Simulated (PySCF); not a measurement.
**One shape, several levels: triplet GeH3F**

Wanted: a comparison of 6 runs (UHF/3-21G, U-wB97M-V/aug-cc-pVDZ, U-wB97X/aug-cc-pVDZ, UB2PLYP/aug-cc-pVDZ, UM06-2X/aug-cc-pVDZ, USCS-MP2/aug-cc-pVDZ) of triplet GeH3F. 

Program for the calculation: PySCF 2.14.0.

7 further runs of the same task are left out: 1 that didn't finish, 6 set aside as unsound or not needed.

### Step 1. The structure to begin with

GeH3F: 5 atoms, total charge 0, spin state triplet. As SMILES of the parent species, `[F][GeH3]`. The shape is that of a PBE0-D4/def2-TZVP optimisation. That shape belongs to the parent species and isn't relaxed for this state.

Bond lengths: F1–Ge2 1.742 Å, Ge2–H3 1.533 Å, Ge2–H4 1.533 Å, Ge2–H5 1.533 Å. Angles: F1–Ge2–H3 106.2°, F1–Ge2–H4 106.2°, F1–Ge2–H5 106.3°, H3–Ge2–H4 112.5°, H3–Ge2–H5 112.5°, H4–Ge2–H5 112.5°.

### Step 2. The energy at UHF/3-21G (run 1)

The input, calc.py:

```python
from pyscf import gto

mol = gto.M(
    atom='''
F   -1.046500   0.474300   1.162200
Ge   0.068200  -0.041600  -0.072800
H    1.331000  -0.512000   0.658600
H   -0.627800  -1.178000  -0.831200
H    0.325100   1.183600  -0.958100
''',
    basis='3-21g',
    max_memory=1860,
    charge=0,
    spin=2,
    verbose=3,
)

calc0 = mol.UHF()
calc0.conv_tol = 1e-10
calc0.kernel()
if not calc0.converged:
    calc0 = calc0.newton().run(calc0.mo_coeff, calc0.mo_occ)

etot = calc0.e_tot
print('Final energy', etot)
```

The run is started by

```sh
OMP_NUM_THREADS=1 python calc.py
```

The program printed:

```text
WARN: HOMO 0.0256596893878962 >= LUMO -0.411984604155002

WARN: HOMO -0.113394125779734 >= LUMO -0.210098407223682

WARN: HOMO -0.130424038512936 >= LUMO -0.20587821812701

WARN: HOMO -0.130504827558456 >= LUMO -0.176169991858023

WARN: HOMO -0.131447250217865 >= LUMO -0.172163216699287

WARN: HOMO -0.131735180688098 >= LUMO -0.168300115824383

WARN: HOMO -0.132111798515349 >= LUMO -0.167689573612724

WARN: HOMO -0.131410840807147 >= LUMO -0.168286623746786

WARN: HOMO -0.130997930011154 >= LUMO -0.16999580428506

WARN: HOMO -0.13358608083194 >= LUMO -0.170953962426489

WARN: HOMO -0.131441718903944 >= LUMO -0.169356747036752

WARN: HOMO -0.130706715212272 >= LUMO -0.1694224908321

WARN: HOMO -0.130114563229689 >= LUMO -0.16920879191081

WARN: HOMO -0.130881635461876 >= LUMO -0.169244864596001

WARN: HOMO -0.130737618751201 >= LUMO -0.169136903455992

WARN: HOMO -0.130782184214669 >= LUMO -0.169190272836454

WARN: HOMO -0.130740858402504 >= LUMO -0.169126575279891

WARN: HOMO -0.131120990136103 >= LUMO -0.169149509372831

WARN: HOMO -0.131037513010172 >= LUMO -0.169188436346257

WARN: HOMO -0.131132313622066 >= LUMO -0.16915611196956

WARN: HOMO -0.131017891095608 >= LUMO -0.169098624317619

WARN: HOMO -0.131067341236939 >= LUMO -0.169391913276586

WARN: HOMO -0.130971255429779 >= LUMO -0.168728965957267

WARN: HOMO -0.13102221800698 >= LUMO -0.169135221617043

WARN: HOMO -0.131042281511336 >= LUMO -0.169848951126137

WARN: HOMO -0.131033768681936 >= LUMO -0.169392819398178

WARN: HOMO -0.131028800761479 >= LUMO -0.169718350564848

WARN: HOMO -0.131032236986193 >= LUMO -0.169638700997649

WARN: HOMO -0.131032097430585 >= LUMO -0.16958326400407

WARN: HOMO -0.131031251616458 >= LUMO -0.169582555518243

WARN: HOMO -0.131030700100097 >= LUMO -0.169576969156366

WARN: HOMO -0.13103005046089 >= LUMO -0.169577723481898

WARN: HOMO -0.131030022651432 >= LUMO -0.169578072774489

WARN: HOMO -0.131030076466637 >= LUMO -0.169578006553858

converged SCF energy = -2165.6719985028  <S^2> = 2.052671  2S+1 = 3.0349109
Final energy -2165.6719985028017
```

Wall time 0.82 s (1 thread of Arm Neoverse V2, shared host); peak memory 0.12 GiB.

### Step 3. The energy at U-wB97M-V/aug-cc-pVDZ (run 2)

The input, run.py:

```python
from pyscf import gto, dft

mol = gto.M(
    atom='''
F       -1.046500       0.474300       1.162200
Ge       0.068200      -0.041600      -0.072800
H        1.331000      -0.512000       0.658600
H       -0.627800      -1.178000      -0.831200
H        0.325100       1.183600      -0.958100
''',
    verbose=3,
    max_memory=1860,
    spin=2,
    basis='aug-cc-pvdz',
    charge=0,
)

ks = dft.UKS(mol, xc='wb97m-v')
ks.nlcgrids.level = 1
ks.grids.level = 5
ks.conv_tol = 1e-10
ks.kernel()
if not ks.converged:
    ks = ks.newton().run(ks.mo_coeff, ks.mo_occ)

e_final = ks.e_tot
print(f'total energy: {e_final:.8f} hartree')
```

The run is started by

```sh
OMP_NUM_THREADS=1 python run.py
```

The program printed:

```text
WARN: HOMO -0.0174697256852854 >= LUMO -0.373041788212272

WARN: HOMO -0.172109091262366 >= LUMO -0.280516387567571

WARN: HOMO -0.182260150777531 >= LUMO -0.300462697026645

WARN: HOMO -0.169424913425435 >= LUMO -0.248907431736357

WARN: HOMO -0.171842478919255 >= LUMO -0.237527082844654

WARN: HOMO -0.172346391694459 >= LUMO -0.23574977274956

WARN: HOMO -0.172265432506554 >= LUMO -0.234962527333856

WARN: HOMO -0.172257280408179 >= LUMO -0.234754696712192

WARN: HOMO -0.172268262200061 >= LUMO -0.234711189039612

WARN: HOMO -0.172206056764457 >= LUMO -0.23472261137434

WARN: HOMO -0.172189830914752 >= LUMO -0.234741249202763

WARN: HOMO -0.172189618004635 >= LUMO -0.234721281363702

WARN: HOMO -0.172172427936101 >= LUMO -0.234722435961671

WARN: HOMO -0.172169992485194 >= LUMO -0.234726202885428

WARN: HOMO -0.172168633953507 >= LUMO -0.234727683048331

WARN: HOMO -0.172173456756032 >= LUMO -0.234726240685759

WARN: HOMO -0.172169028951075 >= LUMO -0.234641273593189

WARN: HOMO -0.172168645587984 >= LUMO -0.234600891760137

WARN: HOMO -0.172167744956668 >= LUMO -0.234494315231849

WARN: HOMO -0.172152235624623 >= LUMO -0.234894876442168

WARN: HOMO -0.17221994810289 >= LUMO -0.232975257297353

WARN: HOMO -0.172212121435158 >= LUMO -0.232994049810704

WARN: HOMO -0.172218133256276 >= LUMO -0.232936085405627

WARN: HOMO -0.172213102903524 >= LUMO -0.233092231929589

WARN: HOMO -0.172164339544563 >= LUMO -0.234230034576184

WARN: HOMO -0.172154818674755 >= LUMO -0.234664597084867

WARN: HOMO -0.172146985337122 >= LUMO -0.234950175773649

WARN: HOMO -0.172154716405993 >= LUMO -0.23475152351067

WARN: HOMO -0.172152447081557 >= LUMO -0.234876485194579

WARN: HOMO -0.172152723811386 >= LUMO -0.234876783759339

WARN: HOMO -0.172152632776701 >= LUMO -0.234879317239065

WARN: HOMO -0.172152926696088 >= LUMO -0.234878675090178

WARN: HOMO -0.172152793156622 >= LUMO -0.234880700300749

WARN: HOMO -0.172152534565312 >= LUMO -0.234881632940477

WARN: HOMO -0.172152579024059 >= LUMO -0.234880510274312

WARN: HOMO -0.172152470067358 >= LUMO -0.234880755065987

converged SCF energy = -2178.22019584382  <S^2> = 2.0116633  2S+1 = 3.0077655
total energy: -2178.22019584 hartree
```

Wall time 3 min (1 thread of Arm Neoverse V2, shared host); peak memory 0.49 GiB.

Runs 3 to 5 aren't shown in full; the table further down has their settings and results.

### Step 4. The energy at USCS-MP2/aug-cc-pVDZ (run 6)

The input, input.py:

```python
from pyscf import gto, mp

system = gto.M(
    atom='''
F       -1.046500       0.474300       1.162200
Ge       0.068200      -0.041600      -0.072800
H        1.331000      -0.512000       0.658600
H       -0.627800      -1.178000      -0.831200
H        0.325100       1.183600      -0.958100
''',
    max_memory=1860,
    basis='aug-cc-pvdz',
    verbose=3,
    spin=2,
    charge=0,
)

hf = system.UHF()
hf.conv_tol = 1e-10
hf.kernel()
if not hf.converged:
    hf = hf.newton().run(hf.mo_coeff, hf.mo_occ)

pt = mp.MP2(hf, frozen=10).run()
energy = hf.e_tot + 1.2 * pt.e_corr_os + pt.e_corr_ss / 3
print('Final energy', energy)
```

The run is started by

```sh
OMP_NUM_THREADS=1 python input.py
```

The program printed:

```text
WARN: HOMO 0.0143622193318054 >= LUMO -0.37945354150135

WARN: HOMO -0.167069513376132 >= LUMO -0.294466848099496

WARN: HOMO -0.16325406960953 >= LUMO -0.244772310706714

WARN: HOMO -0.159971422745333 >= LUMO -0.197456015722882

WARN: HOMO -0.165165054820315 >= LUMO -0.185788755279333

WARN: HOMO -0.166984108005387 >= LUMO -0.180530893706204

WARN: HOMO -0.168163267578663 >= LUMO -0.177085411802821

WARN: HOMO -0.169745928110279 >= LUMO -0.174978530250602

WARN: HOMO -0.170511381818904 >= LUMO -0.173524438682966

WARN: HOMO -0.171113214050443 >= LUMO -0.171428450998994

WARN: HOMO -0.171155271275072 >= LUMO -0.17052296390489

WARN: HOMO -0.171255451826632 >= LUMO -0.170318812215367

WARN: HOMO -0.171188547253542 >= LUMO -0.170444903447302

WARN: HOMO -0.170984058103747 >= LUMO -0.170066809167511

WARN: HOMO -0.170148239086092 >= LUMO -0.170517754945571

WARN: HOMO -0.170352274509139 >= LUMO -0.171704236956551

WARN: HOMO -0.170469736103422 >= LUMO -0.171867372433306

WARN: HOMO -0.170460636579892 >= LUMO -0.172621667418123

WARN: HOMO -0.170565698333345 >= LUMO -0.171661203125704

WARN: HOMO -0.170611152204934 >= LUMO -0.171393468998533

WARN: HOMO -0.170598612406502 >= LUMO -0.17162618264441

WARN: HOMO -0.170603462926319 >= LUMO -0.171560477829998

WARN: HOMO -0.170607109693636 >= LUMO -0.171543084959527

WARN: HOMO -0.170607774050961 >= LUMO -0.171536881162064

WARN: HOMO -0.170609152996242 >= LUMO -0.171535712867839

WARN: HOMO -0.17060952007554 >= LUMO -0.171533505298584

WARN: HOMO -0.17060983067249 >= LUMO -0.171532531208794

WARN: HOMO -0.170609820119578 >= LUMO -0.17153244828562

converged SCF energy = -2176.26570266753  <S^2> = 2.0526151  2S+1 = 3.034874
E(UMP2) = -2176.60876886876  E_corr = -0.343066201233051
E(SCS-UMP2) = -2176.59913660401  E_corr = -0.333433936481307
Final energy -2176.5991366040116
```

Wall time 3.9 s (1 thread of Arm Neoverse V2, shared host); peak memory 0.2 GiB.

### Step 5. The series

```csv
run,level,integration grid,nlc grid,energy (Eh),dipole moment (D) of the reference,HOMO energy (eV),⟨S²⟩,wall time
1,UHF/3-21G,–,–,-2165.671999,2.16,-3.57,2.053,0.82 s
2,U-wB97M-V/aug-cc-pVDZ,5,1,-2178.220196,1.23,-4.68,2.012,3 min
3,U-wB97X/aug-cc-pVDZ,5,–,-2178.387531,1.23,-4.69,2.013,68 s
4,UB2PLYP/aug-cc-pVDZ,5,–,-2177.897442,1.55,-3.52,2.024,58 s
5,UM06-2X/aug-cc-pVDZ,5,–,-2178.337098,1.52,-3.63,2.016,78 s
6,USCS-MP2/aug-cc-pVDZ,–,–,-2176.599137,1.83,-4.64,2.053,3.9 s
```

### Step 6. Summary of results

| quantity | value |
| --- | --- |
| run 6: total energy | -2176.59914 Eh |
| run 6: dipole moment (Hartree–Fock density) | 1.83 D |
| run 6: HOMO energy (Hartree–Fock orbitals) (highest over α and β) | -4.64 eV |
| run 6: correlation energy (10 core orbitals frozen) | -333.4 mEh |
| run 6: ⟨S²⟩ of the reference determinant | 2.053 |

**Reading.** Over runs 1, 2, 3, 4, 5 the dipole moment (its size) runs from 1.23 D (U-wB97M-V/aug-cc-pVDZ) to 2.16 D (UHF/3-21G). The two ends differ in method and basis. Totals of different functionals can't be ranked against each other. All runs together took 6.5 min, the longest 3 min.
